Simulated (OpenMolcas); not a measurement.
**Gd³⁺ in Cs2NaYBr6: CASSCF levels and susceptibility**

Aim: the ligand-field states of Gd³⁺ in this surrounding, its lowest levels with spin-orbit coupling and its magnetic susceptibility.

The numbers are computed with OpenMolcas 26.06 (state-averaged CASSCF, spin-orbit coupling by RASSI with atomic mean-field integrals), except any that are marked as measured or tabulated.

## 1. What is computed

- Species: Gd³⁺ (gadolinium, Z = 64, 61 electrons)
- Basis: ANO-RCC-VDZP [7s6p4d2f1g], 254 functions with the ligands
- Scalar Hamiltonian: DKH2, point nucleus
- Inactive shells: 1s 2s 2p 3s 3p 3d 4s 4p 4d 5s 5p of the metal, and all ligand shells
- Active space: 7 electrons in 7 orbitals (4f)
- Some configurations of this space: 4f⁷
- Orbitals: optimised for the highest spin of each parity, averaged over all roots

Outer shells as boxes (Hund's rule):

4f7
```
4f [↑ ][↑ ][↑ ][↑ ][↑ ][↑ ][↑ ]
```

Gd³⁺ is taken with its 6 nearest bromide ions at 2.757 Å, on the cation site of Cs2NaYBr6 (a = 11.3047 Å). The rest of the host is ab initio model potentials to 7.6 Å, with orthogonalisation functions on the cations behind the ligands, and point charges beyond; the distance is set by hand, nothing relaxes, and no local charge compensation is placed. Ligand basis ANO-RCC-VDZP.

```xyz
15

Gd    0.0000    0.0000    0.0000
Br    2.7570    0.0000    0.0000
Br    0.0000    2.7570    0.0000
Br   -2.7570    0.0000    0.0000
Br    0.0000   -2.7570    0.0000
Br    0.0000    0.0000    2.7570
Br    0.0000    0.0000   -2.7570
Cs    2.8262   -2.8262   -2.8262
Cs   -2.8262    2.8262    2.8262
Cs    2.8262   -2.8262    2.8262
Cs   -2.8262    2.8262   -2.8262
Cs    2.8262    2.8262   -2.8262
Cs   -2.8262   -2.8262    2.8262
Cs    2.8262    2.8262    2.8262
Cs   -2.8262   -2.8262   -2.8262
```

Each step is its own input file, run in one work folder so that later steps find the files of earlier ones. Labels, J, g values, rates, χT and fits are worked out afterwards by a script from the matrices that RASSI stores.

## 2. Basis and integrals

a.inp

```
&GATEWAY
Basis set
Gd.ANO-RCC-VDZP.
Gd1 0.0 0.0 0.0 Angstrom
End of basis
Basis set
Br.ANO-RCC-VDZP.
L1 2.757000 0.000000 0.000000 Angstrom
L2 0.000000 2.757000 0.000000 Angstrom
L3 0.000000 0.000000 2.757000 Angstrom
End of basis
Basis set
Na.EMB-AIMP.Al-Abdalla.7s4p.1s1p.ECP.Cs2NaYBr6.
PseudoCharge
* 3 symmetry-unique lattice sites within 7.6 angstrom
End of basis
Basis set
Cs.EMB-AIMP.Al-Abdalla.0s.0s.ECP.Cs2NaYBr6.
PseudoCharge
* 4 symmetry-unique lattice sites within 7.6 angstrom
End of basis
Basis set
Br.EMB-AIMP.Al-Abdalla.0s.0s.ECP.Cs2NaYBr6.
PseudoCharge
* 12 symmetry-unique lattice sites within 7.6 angstrom
End of basis
Symmetry
XYZ
AngMom=0.0 0.0 0.0
AMFI
RICD
XField
1570 Angstrom 0
* Evjen-weighted lattice charges
&SEWARD
```

Run with:

```
OMP_NUM_THREADS=1 MOLCAS_MEM=2457 MOLCAS_PROJECT=a pymolcas a.inp > a.log
```

The log of the run:

```text
Basis set label: GD.ANO-RCC...7S6P4D2F1G.

      Electronic valence basis set:
      ------------------
      Associated Effective Charge  64.000000 au
      Associated Actual Charge     64.000000 au
      Nuclear Model: Point charge

      Shell  nPrim  nBasis  Cartesian Spherical Contaminant
         s      25       7        X
         p      22       6        X
         d      15       4                 X
         f      11       2                 X
         g       4       1                 X
                  Relativistic Douglas-Kroll-Hess integrals:
                    - DKH order of Hamiltonian: 2
                    - DKH order of Properties : 0
                  Atomic mean-field integrals
```

## 3. Reference wave functions, octets, 1 root

a.inp

```
&RASSCF
FileOrb=start.orb
Symmetry=2
Spin=8
nActEl=7 0 0
Inactive=69 66
Ras2=0 7
CIRoot=1 1 1
SDav=1
CIMx=300
Iter=150 100
PrWF=0.3
OrbListing=Nothing
MaxOrb=0
LevShft=1.0
>>> COPY $Project.JobIph JOB001
```

Run with:

```
OMP_NUM_THREADS=1 MOLCAS_MEM=2457 MOLCAS_PROJECT=a pymolcas a.inp > a.log
```

start.orb holds start orbitals that the driver prepared beforehand, or those of the step before.

The log of the run (excerpt; [...] marks lines left out):

```text
[...]
      Number of active orbitals                  7
[...]
      Spin quantum number                      3.5
[...]
      Active orbitals                            0   7
[...]
      Number of CSFs                             1
      Number of root(s) required                 1
[...]
      Convergence after 14 iterations
[...]
      Natural orbitals and occupation numbers for root  1
      sym 2:   1.000000   1.000000   1.000000   1.000000   1.000000   1.000000   1.000000
::    RASSCF root number  1 Total energy: -26888.87538987
```

## 4. CASSCF: sextets, 48 roots

a.inp

```
&RASSCF
FileOrb=start.orb
Symmetry=2
Spin=6
nActEl=7 0 0
Inactive=69 66
Ras2=0 7
CIRoot=48 48 1
SDav=48
CIMx=300
Iter=150 100
PrWF=0.3
OrbListing=Nothing
MaxOrb=0
CIOnly
LevShft=1.0
>>> COPY $Project.JobIph JOB002
```

The log of the run (excerpt; [...] marks lines left out):

```text
[...]
      Number of active orbitals                  7
[...]
      Spin quantum number                      2.5
[...]
      Active orbitals                            0   7
[...]
      Number of CSFs                            48
      Number of root(s) required                48
[...]
      Natural orbitals and occupation numbers for root  1
      sym 2:   0.998231   0.957649   1.001124   0.978532   1.021202   1.043803   0.999459
      Natural orbitals and occupation numbers for root  2
      sym 2:   0.988063   0.967330   1.032956   0.979584   1.011726   1.021064   0.999277
      Natural orbitals and occupation numbers for root  3
      sym 2:   0.982410   0.954672   1.045993   0.996568   1.018338   1.002894   0.999126
::    RASSCF root number  1 Total energy: -26888.68912353
::    RASSCF root number  2 Total energy: -26888.68912353
::    RASSCF root number  3 Total energy: -26888.68912353
[...]
::    RASSCF root number 27 Total energy: -26888.57484529
::    RASSCF root number 28 Total energy: -26888.57454801
::    RASSCF root number 29 Total energy: -26888.57454801
::    RASSCF root number 30 Total energy: -26888.57454801
```

CIOnly: the orbitals of an earlier block are kept, and only the CI is solved.

## 5. State interaction with spin-orbit coupling

a.inp

```
&RASSI
NrOfJobIphs=2 1 16
1
1 2 3 4 5 6 7 8 9 10 11 12 13 14 15 16
IphNames
JOB001
JOB002
EJob
SpinOrbit
DIPRint=1.0
SOCoupling=1000.0
Subsets=2
Property=9
'ANGMOM' 1 'ANGMOM' 2 'ANGMOM' 3 'MLTPL  1' 1 'MLTPL  1' 2 'MLTPL  1' 3
'AMFI' 1 'AMFI' 2 'AMFI' 3
SOProperty=3
'ANGMOM' 1 'ANGMOM' 2 'ANGMOM' 3
```

Run with:

```
OMP_NUM_THREADS=1 MOLCAS_MEM=2457 MOLCAS_PROJECT=a pymolcas a.inp > a.log
```

The log of the run (excerpt; [...] marks lines left out):

```text
SPIN-FREE ENERGIES:
  (Shifted by EMIN (a.u.) =     -26888.8753898702)
 SF State       Relative EMIN(au)   Rel lowest level(eV)    D:o, cm**(-1)
     1             0.0000000000        0.0000000000              0.0000
     2             0.1862664961        5.0685695688          40880.7706
     3             0.1862664961        5.0685695688          40880.7706
     4             0.1862664961        5.0685695688          40880.7706
     5             0.1988692363        5.4115076007          43646.7523
     6             0.1989078574        5.4125585349          43655.2287
     7             0.1989078574        5.4125585349          43655.2287
     8             0.1989078574        5.4125585349          43655.2287
     9             0.1989139870        5.4127253290          43656.5740
    10             0.1989139870        5.4127253290          43656.5740
[...]
Eigenvalues of complex Hamiltonian:
   -----------------------------------
  (Shifted by EMIN (a.u.) =     -26888.8753898702)
 SO State       Relative EMIN(au)   Rel lowest level(eV)    D:o, cm**(-1)
     1            -0.0038782657        0.0000000021              0.0000
     2            -0.0038782658        0.0000000000              0.0000
     3            -0.0038782658        0.0000000000              0.0000
     4            -0.0038782657        0.0000000033              0.0000
     5            -0.0038782657        0.0000000021              0.0000
     6            -0.0038782657        0.0000000033              0.0000
     7            -0.0038782657        0.0000000021              0.0000
     8            -0.0038782657        0.0000000021              0.0000
     9             0.1862660872        5.1740914330          41731.8618
    10             0.1862660872        5.1740914325          41731.8618
    11             0.1862660872        5.1740914330          41731.8618
[...]
```

Time for these steps: 3.2 min (1 thread of Arm Neoverse V1, shared host).

Spin-free states, with their symmetry labels:

```tsv
state	degeneracy	E (cm-1)
8A1	1	0
```

With spin-orbit coupling:

| E (cm-1) | Degeneracy | 2S+1 | J | abs mJ (%) |
| --- | --- | --- | --- | --- |
| 0.0 | 8 | 8 | 3.50 | 7/2 (25) |

The table of states holds 1 of 8 computed; the rest, higher up, is left out.

Powder χT (cm³ K/mol): 7.85 at 2 K, 7.85 at 5 K, 7.85 at 10 K, 7.85 at 20 K, 7.85 at 50 K, 7.85 at 100 K, 7.85 at 150 K, 7.85 at 200 K, 7.85 at 250 K, 7.85 at 300 K.

The orbitals of the open shell are 100 to 100 % metal; the Mulliken charge of the metal is +1.54 e.

## 6. Results

| quantity | value |
| --- | --- |
| method | CASSCF |
| spin-free ground state | 8A1, 1-fold in its orbital part |
| lowest level | 8-fold |
| χT at 300 K | 7.85 cm³ K/mol |
| effective moment at 300 K | 7.92 μB |

What this shows: The spin-free ground state (8A1) comes to 100 % from free-ion S terms and keeps the highest spin of the shell. The sextets rest on orbitals optimised for another spin in at least one step, which raises them against the optimised states. Not all states of the active space went into the spin-orbit step. Terms of lower spin are left out of the spin-orbit mixing, so the small splitting that they give the half-filled shell's ground term is missing or unsound. High states of lower spin are left out of the spin-orbit mixing, and CASSCF puts spin-flip levels too high. 
